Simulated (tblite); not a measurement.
# C8H14Zr (SMILES [CH3][Zr+]1234([CH3])([CH3])<-[cH]5[cH]->1[cH]->2[cH-]->3[cH]->45): a chain of runs

Aim: energy and forces (GFN2-xTB), then energy and gradient (GFN2-xTB), then energy and gradient, then energy and forces, then energy and forces of C8H14Zr. The setting varied is the accuracy. 

The calculation is run with tblite 0.8.0.

3 further runs of the same task are left out: 3 set aside as unsound or not needed.

## 1. The molecule

C8H14Zr has 23 atoms, charge 0, and is taken as a singlet. SMILES: `[CH3][Zr+]1234([CH3])([CH3])<-[cH]5[cH]->1[cH]->2[cH-]->3[cH]->45`. Geometry: a GFN2-xTB relaxation, a rough one for these elements and not checked as a minimum. This is one conformer, not always the lowest.

Some bond lengths: Zr1–C2 2.527 Å, Zr1–C3 2.533 Å, C2–C3 1.412 Å, Zr1–C4 2.530 Å, C3–C4 1.412 Å, Zr1–C5 2.530 Å, C4–C5 1.413 Å, Zr1–C6 2.531 Å, C2–C6 1.413 Å, C5–C6 1.412 Å, Zr1–C12 2.226 Å, Zr1–C16 2.227 Å, Zr1–C20 2.225 Å, C2–H7 1.085 Å, C3–H8 1.085 Å, C4–H9 1.085 Å. Some angles: Zr1–C2–C3 74.0°, Zr1–C2–C6 73.9°, C3–C2–C6 108.0°, C2–Zr1–C3 32.4°, C2–Zr1–C4 53.7°, C2–Zr1–C5 53.7°, C2–Zr1–C6 32.4°, C2–Zr1–C12 98.9°, C2–Zr1–C16 145.1°, C2–Zr1–C20 102.1°.

## 2. Energy and forces at GFN2-xTB (accuracy 3) (run 4)

The input, script.py:

```python
import json
import numpy as np
from tblite.interface import Calculator

symbols = ["Zr", "C", "C", "C", "C", "C", "H", "H", "H", "H", "H", "C", "H", "H", "H", "C", "H", "H", "H", "C", "H", "H", "H"]
numbers = np.array([40, 6, 6, 6, 6, 6, 1, 1, 1, 1, 1, 6, 1, 1, 1, 6, 1, 1, 1, 6, 1, 1, 1])
positions = np.array([
    [0.001870, 0.002310, -0.404370],
    [0.670710, -0.996520, 1.818530],
    [-0.741130, -0.961180, 1.816720],
    [-1.144130, 0.392000, 1.816770],
    [0.019420, 1.193810, 1.827600],
    [1.140450, 0.335940, 1.831360],
    [1.282550, -1.886110, 1.929450],
    [-1.396860, -1.818070, 1.928670],
    [-2.162360, 0.750080, 1.928960],
    [0.045440, 2.271520, 1.950100],
    [2.173330, 0.642370, 1.956820],
    [1.996920, 0.012110, -1.391870],
    [2.538000, 0.950820, -1.175530],
    [1.952010, -0.086340, -2.487790],
    [2.621420, -0.819050, -1.017790],
    [-0.991230, 1.724280, -1.408340],
    [-2.049010, 1.804720, -1.101660],
    [-0.981160, 1.659890, -2.506990],
    [-0.500010, 2.676270, -1.138940],
    [-0.980710, -1.719900, -1.413020],
    [-2.052210, -1.771160, -1.149300],
    [-0.520080, -2.672860, -1.097770],
    [-0.923250, -1.684920, -2.511600],
]) / 0.529177210903  # angstrom to bohr

calc = Calculator("GFN2-xTB", numbers, positions, charge=0, uhf=0)
calc.set("accuracy", 3)
sp = calc.singlepoint()

print(f"Total energy: {sp.get('energy'):.8f} Eh")
eps = np.atleast_2d(sp.get("orbital-energies")) * 27.211386
occ = np.atleast_2d(sp.get("orbital-occupations"))
filled = occ.sum(axis=0) if eps.shape[0] == 1 else occ[0]
homo = np.nonzero(filled > 0.5)[0].max()
print(f"HOMO {eps[0, homo]:.4f} eV")
if homo + 1 < eps.shape[1]:
    print(f"LUMO {eps[0, homo + 1]:.4f} eV, gap {eps[0, homo + 1] - eps[0, homo]:.4f} eV")
mu = sp.get("dipole") * 2.541746
print(f"dipole: {np.linalg.norm(mu):.4f} D, components " + " ".join(f"{c:.4f}" for c in mu))
q = sp.get("charges")
g = sp.get("gradient")
print("atom     charge      dE/dx        dE/dy        dE/dz   (Eh/bohr)")
for i, s in enumerate(symbols):
    print(f"{s:<2}{i + 1:<3} {q[i]:9.4f} {g[i, 0]:12.7f} {g[i, 1]:12.7f} {g[i, 2]:12.7f}")
print(f"gradient norm {np.linalg.norm(g):.6f} Eh/bohr")
out = {k: np.asarray(sp.get(k)).tolist() for k in ("energy", "gradient", "charges", "dipole", "orbital-energies", "orbital-occupations")}
out.update(symbols=symbols, positions=(positions * 0.529177210903).tolist())
json.dump(out, open("results.json", "w"))
```

The run is started by

```sh
$ python script.py
```

Output:

```text
------------------------------------------------------------
  cycle        total energy    energy error   density error
------------------------------------------------------------
      1     -25.57773383821  -2.5980803E+01   1.6118617E-01
      2     -25.74779495639  -1.7006112E-01   7.6076998E-02
      3     -25.77237894787  -2.4583991E-02   4.9655207E-02
      4     -25.77687982169  -4.5008738E-03   1.0747585E-02
      5     -25.77742318712  -5.4336543E-04   4.4535160E-03
      6     -25.77739039982   3.2787302E-05   4.2576781E-03
      7     -25.77743439695  -4.3997129E-05   1.0029647E-03
      8     -25.77743502465  -6.2770324E-07   4.9171276E-04
      9     -25.77743545354  -4.2888773E-07   1.3935739E-04
     10     -25.77743551246  -5.8918182E-08   4.9697126E-05
------------------------------------------------------------

 total:                                   0.032 sec
Total energy: -25.77743551 Eh
HOMO -8.9769 eV
LUMO -6.8183 eV, gap 2.1586 eV
dipole: 0.4935 D, components -0.0017 -0.0015 0.4935
atom     charge      dE/dx        dE/dy        dE/dz   (Eh/bohr)
Zr1      0.8176    0.0000050   -0.0003304   -0.0000858
C 2     -0.0879   -0.0000748    0.0000019    0.0000611
C 3     -0.0853    0.0000336   -0.0000811   -0.0000941
C 4     -0.0873    0.0000027    0.0000941    0.0000033
C 5     -0.0866    0.0000166   -0.0000018    0.0000021
C 6     -0.0858    0.0001427    0.0001813   -0.0000580
H 7      0.0437   -0.0000004   -0.0000257   -0.0000199
H 8      0.0454   -0.0000108   -0.0000149   -0.0000082
H 9      0.0440   -0.0000270   -0.0000144    0.0000210
H 10     0.0445    0.0000084   -0.0000509    0.0000236
H 11     0.0453   -0.0001105   -0.0000678    0.0000028
C 12    -0.2939   -0.0000969   -0.0000487   -0.0000627
H 13     0.0293    0.0000611    0.0001366    0.0000655
H 14     0.0334   -0.0000747   -0.0000021   -0.0001889
H 15     0.0289    0.0000360   -0.0000836    0.0001871
C 16    -0.2942   -0.0001393   -0.0000293   -0.0001723
H 17     0.0290    0.0000951    0.0000105   -0.0001131
H 18     0.0334   -0.0000238    0.0000193    0.0003198
H 19     0.0290    0.0000174    0.0000623   -0.0000459
C 20    -0.2941    0.0002127    0.0001730    0.0000348
H 21     0.0292    0.0000076   -0.0000299   -0.0000003
H 22     0.0293   -0.0000846    0.0001526   -0.0001174
H 23     0.0333    0.0000038   -0.0000509    0.0002456
gradient norm 0.000851 Eh/bohr
```

Run time: 0.33 s. Hardware: 1 thread of Intel Xeon at 2.50GHz (Skylake/Cascade Lake), shared host.

## 3. Energy and gradient at GFN2-xTB (run 5)

The input, xtb_job.py:

```python
import json
import numpy as np
from tblite.interface import Calculator
from tblite.interface import symbols_to_numbers

geometry = """
Zr     0.001870     0.002310    -0.404370
C      0.670710    -0.996520     1.818530
C     -0.741130    -0.961180     1.816720
C     -1.144130     0.392000     1.816770
C      0.019420     1.193810     1.827600
C      1.140450     0.335940     1.831360
H      1.282550    -1.886110     1.929450
H     -1.396860    -1.818070     1.928670
H     -2.162360     0.750080     1.928960
H      0.045440     2.271520     1.950100
H      2.173330     0.642370     1.956820
C      1.996920     0.012110    -1.391870
H      2.538000     0.950820    -1.175530
H      1.952010    -0.086340    -2.487790
H      2.621420    -0.819050    -1.017790
C     -0.991230     1.724280    -1.408340
H     -2.049010     1.804720    -1.101660
H     -0.981160     1.659890    -2.506990
H     -0.500010     2.676270    -1.138940
C     -0.980710    -1.719900    -1.413020
H     -2.052210    -1.771160    -1.149300
H     -0.520080    -2.672860    -1.097770
H     -0.923250    -1.684920    -2.511600
"""
lines = [l.split() for l in geometry.strip().splitlines()]
symbols = [l[0] for l in lines]
numbers = np.array(symbols_to_numbers(symbols))
positions = np.array([l[1:4] for l in lines], float) / 0.529177210903

calculator = Calculator("GFN2-xTB", numbers, positions, charge=0, uhf=0)
calculator.set("accuracy", 1)
result = calculator.singlepoint()

print(f"E(total): {result.get('energy') * 27.211386:.8f} eV")
eps = np.atleast_2d(result.get("orbital-energies")) * 27.211386
occ = np.atleast_2d(result.get("orbital-occupations"))
filled = occ.sum(axis=0) if eps.shape[0] == 1 else occ[0]
homo = np.nonzero(filled > 0.5)[0].max()
print("  MO   occupation   energy/eV")
for i in range(max(0, homo - 4), min(eps.shape[1], homo + 5)):
    print(f"{i + 1:4d} {filled[i]:10.4f} {eps[0, i]:12.4f}")
mu = result.get("dipole") * 2.541746
print(f"|mu|: {np.linalg.norm(mu):.4f} D, components " + " ".join(f"{c:.4f}" for c in mu))
q = result.get("charges")
g = result.get("gradient")
print("atom     charge      dE/dx        dE/dy        dE/dz   (Eh/bohr)")
for i, s in enumerate(symbols):
    print(f"{s:<2}{i + 1:<3} {q[i]:9.4f} {g[i, 0]:12.7f} {g[i, 1]:12.7f} {g[i, 2]:12.7f}")
print(f"gradient norm {np.linalg.norm(g):.6f} Eh/bohr")
out = {k: np.asarray(result.get(k)).tolist() for k in ("energy", "gradient", "charges", "dipole", "orbital-energies", "orbital-occupations")}
out.update(symbols=symbols, positions=(positions * 0.529177210903).tolist())
json.dump(out, open("results.json", "w"))
```

The run is started by

```sh
$ python xtb_job.py
```

Output:

```text
------------------------------------------------------------
  cycle        total energy    energy error   density error
------------------------------------------------------------
      1     -25.57773383821  -2.5980803E+01   1.6118617E-01
      2     -25.74779495639  -1.7006112E-01   7.6076998E-02
      3     -25.77237894787  -2.4583991E-02   4.9655207E-02
      4     -25.77687982169  -4.5008738E-03   1.0747585E-02
      5     -25.77742318712  -5.4336543E-04   4.4535160E-03
      6     -25.77739039982   3.2787302E-05   4.2576781E-03
      7     -25.77743439695  -4.3997129E-05   1.0029647E-03
      8     -25.77743502465  -6.2770324E-07   4.9171276E-04
      9     -25.77743545354  -4.2888773E-07   1.3935739E-04
     10     -25.77743551246  -5.8918182E-08   4.9697126E-05
     11     -25.77743551446  -2.0030839E-09   1.4248378E-05
------------------------------------------------------------

 total:                                   0.030 sec
E(total): -701.43974787 eV
  MO   occupation   energy/eV
  21     2.0000     -10.7285
  22     2.0000      -9.8939
  23     2.0000      -9.8880
  24     2.0000      -8.9788
  25     2.0000      -8.9770
  26     0.0000      -6.8184
  27     0.0000      -6.8175
  28     0.0000      -6.7218
  29     0.0000      -5.6880
|mu|: 0.4937 D, components -0.0024 -0.0010 0.4936
atom     charge      dE/dx        dE/dy        dE/dz   (Eh/bohr)
Zr1      0.8175    0.0000041   -0.0003300   -0.0000862
C 2     -0.0880   -0.0000753    0.0000069    0.0000621
C 3     -0.0853    0.0000370   -0.0000847   -0.0000942
C 4     -0.0872   -0.0000012    0.0000953    0.0000031
C 5     -0.0866    0.0000194    0.0000004    0.0000021
C 6     -0.0858    0.0001414    0.0001761   -0.0000576
H 7      0.0437   -0.0000005   -0.0000261   -0.0000201
H 8      0.0454   -0.0000110   -0.0000141   -0.0000083
H 9      0.0440   -0.0000260   -0.0000146    0.0000209
H 10     0.0445    0.0000079   -0.0000517    0.0000234
H 11     0.0453   -0.0001106   -0.0000673    0.0000026
C 12    -0.2939   -0.0000972   -0.0000490   -0.0000629
H 13     0.0293    0.0000611    0.0001365    0.0000654
H 14     0.0334   -0.0000747   -0.0000021   -0.0001885
H 15     0.0289    0.0000360   -0.0000835    0.0001870
C 16    -0.2942   -0.0001392   -0.0000294   -0.0001729
H 17     0.0290    0.0000954    0.0000106   -0.0001133
H 18     0.0334   -0.0000239    0.0000194    0.0003206
H 19     0.0290    0.0000171    0.0000621   -0.0000461
C 20    -0.2941    0.0002134    0.0001733    0.0000345
H 21     0.0292    0.0000074   -0.0000298   -0.0000002
H 22     0.0293   -0.0000845    0.0001525   -0.0001174
H 23     0.0333    0.0000039   -0.0000508    0.0002458
gradient norm 0.000851 Eh/bohr
```

It took 0.34 s on 1 thread of Intel Xeon at 2.50GHz (Skylake/Cascade Lake), shared host.

Runs 6 to 7 aren't shown in full; the table further down has their settings and results.

## 4. Energy and forces at GFN2-xTB (run 8)

The input, calc.py:

```python
"""GFN2-xTB energy and gradient"""
import json
import numpy as np
from tblite.interface import Calculator

symbols = ["Zr", "C", "C", "C", "C", "C", "H", "H", "H", "H", "H", "C", "H", "H", "H", "C", "H", "H", "H", "C", "H", "H", "H"]
numbers = np.array([40, 6, 6, 6, 6, 6, 1, 1, 1, 1, 1, 6, 1, 1, 1, 6, 1, 1, 1, 6, 1, 1, 1])
positions = np.array([
    [0.001870, 0.002310, -0.404370],
    [0.670710, -0.996520, 1.818530],
    [-0.741130, -0.961180, 1.816720],
    [-1.144130, 0.392000, 1.816770],
    [0.019420, 1.193810, 1.827600],
    [1.140450, 0.335940, 1.831360],
    [1.282550, -1.886110, 1.929450],
    [-1.396860, -1.818070, 1.928670],
    [-2.162360, 0.750080, 1.928960],
    [0.045440, 2.271520, 1.950100],
    [2.173330, 0.642370, 1.956820],
    [1.996920, 0.012110, -1.391870],
    [2.538000, 0.950820, -1.175530],
    [1.952010, -0.086340, -2.487790],
    [2.621420, -0.819050, -1.017790],
    [-0.991230, 1.724280, -1.408340],
    [-2.049010, 1.804720, -1.101660],
    [-0.981160, 1.659890, -2.506990],
    [-0.500010, 2.676270, -1.138940],
    [-0.980710, -1.719900, -1.413020],
    [-2.052210, -1.771160, -1.149300],
    [-0.520080, -2.672860, -1.097770],
    [-0.923250, -1.684920, -2.511600],
]) / 0.5291772

xtb = Calculator("GFN2-xTB", numbers, positions, charge=0, uhf=0)
xtb.set("accuracy", 0.01)
wfn = xtb.singlepoint()

print(f"Total energy: {wfn.get('energy') * 627.5095:.8f} kcal/mol")
eps = np.atleast_2d(wfn.get("orbital-energies")) * 27.211386
occ = np.atleast_2d(wfn.get("orbital-occupations"))
filled = occ.sum(axis=0) if eps.shape[0] == 1 else occ[0]
homo = np.nonzero(filled > 0.5)[0].max()
print("  MO   occupation   energy/eV")
for i in range(max(0, homo - 4), min(eps.shape[1], homo + 5)):
    print(f"{i + 1:4d} {filled[i]:10.4f} {eps[0, i]:12.4f}")
mu = wfn.get("dipole") * 2.541746
print(f"|mu|: {np.linalg.norm(mu):.4f} D, components " + " ".join(f"{c:.4f}" for c in mu))
q = wfn.get("charges")
g = wfn.get("gradient")
print("atom     charge      dE/dx        dE/dy        dE/dz   (Eh/bohr)")
for i, s in enumerate(symbols):
    print(f"{s:<2}{i + 1:<3} {q[i]:9.4f} {g[i, 0]:12.7f} {g[i, 1]:12.7f} {g[i, 2]:12.7f}")
print(f"gradient norm {np.linalg.norm(g):.6f} Eh/bohr")
out = {k: np.asarray(wfn.get(k)).tolist() for k in ("energy", "gradient", "charges", "dipole", "orbital-energies", "orbital-occupations")}
out.update(symbols=symbols, positions=(positions * 0.529177210903).tolist())
json.dump(out, open("results.json", "w"))
```

The run is started by

```sh
$ python calc.py
```

Output:

```text
------------------------------------------------------------
  cycle        total energy    energy error   density error
------------------------------------------------------------
      1     -25.57773382595  -2.5980803E+01   1.6118617E-01
      2     -25.74779494814  -1.7006112E-01   7.6076998E-02
      3     -25.77237894559  -2.4583997E-02   4.9655211E-02
      4     -25.77687982184  -4.5008763E-03   1.0747584E-02
      5     -25.77742318717  -5.4336533E-04   4.4535152E-03
      6     -25.77739039988   3.2787296E-05   4.2576776E-03
      7     -25.77743439700  -4.3997119E-05   1.0029647E-03
      8     -25.77743502470  -6.2770255E-07   4.9171276E-04
      9     -25.77743545359  -4.2888798E-07   1.3935743E-04
     10     -25.77743551251  -5.8918204E-08   4.9697122E-05
     11     -25.77743551451  -2.0031052E-09   1.4248377E-05
     12     -25.77743551502  -5.1391424E-10   3.4648789E-06
     13     -25.77743551506  -3.3281822E-11   1.2154410E-06
     14     -25.77743551506  -5.4285465E-12   2.3695576E-07
     15     -25.77743551506  -3.1263880E-13   1.4324009E-07
------------------------------------------------------------

 total:                                   0.041 sec
Total energy: -16175.58567134 kcal/mol
  MO   occupation   energy/eV
  21     2.0000     -10.7285
  22     2.0000      -9.8939
  23     2.0000      -9.8880
  24     2.0000      -8.9788
  25     2.0000      -8.9770
  26     0.0000      -6.8184
  27     0.0000      -6.8176
  28     0.0000      -6.7219
  29     0.0000      -5.6881
|mu|: 0.4936 D, components -0.0021 -0.0012 0.4936
atom     charge      dE/dx        dE/dy        dE/dz   (Eh/bohr)
Zr1      0.8175    0.0000043   -0.0003301   -0.0000857
C 2     -0.0879   -0.0000751    0.0000054    0.0000621
C 3     -0.0853    0.0000359   -0.0000838   -0.0000943
C 4     -0.0873    0.0000004    0.0000955    0.0000034
C 5     -0.0866    0.0000177   -0.0000003    0.0000022
C 6     -0.0858    0.0001422    0.0001773   -0.0000577
H 7      0.0437   -0.0000006   -0.0000257   -0.0000202
H 8      0.0454   -0.0000107   -0.0000140   -0.0000084
H 9      0.0440   -0.0000260   -0.0000147    0.0000209
H 10     0.0445    0.0000081   -0.0000518    0.0000234
H 11     0.0453   -0.0001110   -0.0000676    0.0000026
C 12    -0.2939   -0.0000972   -0.0000489   -0.0000630
H 13     0.0293    0.0000610    0.0001362    0.0000654
H 14     0.0334   -0.0000746   -0.0000021   -0.0001884
H 15     0.0289    0.0000359   -0.0000832    0.0001869
C 16    -0.2942   -0.0001391   -0.0000295   -0.0001728
H 17     0.0290    0.0000956    0.0000106   -0.0001133
H 18     0.0334   -0.0000239    0.0000195    0.0003205
H 19     0.0290    0.0000170    0.0000619   -0.0000461
C 20    -0.2941    0.0002133    0.0001734    0.0000345
H 21     0.0292    0.0000077   -0.0000299   -0.0000003
H 22     0.0293   -0.0000847    0.0001527   -0.0001175
H 23     0.0333    0.0000038   -0.0000509    0.0002459
gradient norm 0.000851 Eh/bohr
```

It took 0.33 s on 1 thread of Intel Xeon at 2.50GHz (Skylake/Cascade Lake), shared host.

## 5. All runs side by side

```
run                  level  accuracy  energy (Eh)  dipole moment (D)  HOMO energy (eV)  LUMO energy (eV)  wall time
  4  GFN2-xTB (accuracy 3)         3   -25.777436               0.49             -8.98             -6.82     0.33 s
  5               GFN2-xTB         1   -25.777436               0.49             -8.98             -6.82     0.34 s
  6               GFN2-xTB       0.3   -25.777436               0.49             -8.98             -6.82     0.31 s
  7               GFN2-xTB       0.1   -25.777436               0.49             -8.98             -6.82     0.33 s
  8               GFN2-xTB      0.01   -25.777436               0.49             -8.98             -6.82     0.33 s
```

Convergence of the total energy of singlet C8H14Zr with the accuracy, against the last point:

```
accuracy  from the last (mEh)  wall time
       3               +0.000     0.33 s
       1               +0.000     0.34 s
     0.3               +0.000     0.31 s
     0.1               +0.000     0.33 s
    0.01               +0.000     0.33 s
```

Convergence of the dipole moment of singlet C8H14Zr with the accuracy, against the last point:

```
accuracy  from the last (D)  wall time
       3            -0.0001     0.33 s
       1            +0.0001     0.34 s
     0.3            +0.0001     0.31 s
     0.1            +0.0000     0.33 s
    0.01            +0.0000     0.33 s
```

## 6. Summary of results

| quantity | value |
| --- | --- |
| run 8, GFN2-xTB: total energy | -25.77744 Eh |
| run 8, GFN2-xTB: dipole moment | 0.49 D |
| run 8, GFN2-xTB: HOMO energy | -8.98 eV |
| run 8, GFN2-xTB: LUMO energy | -6.82 eV |
| run 8, GFN2-xTB: HOMO–LUMO gap | 2.16 eV |
| run 8, GFN2-xTB: largest force on an atom | 0.018 eV/Å |

In words: The total energy agrees within 0.001 eV over the runs. All runs together took 1.6 s, the longest 0.34 s.
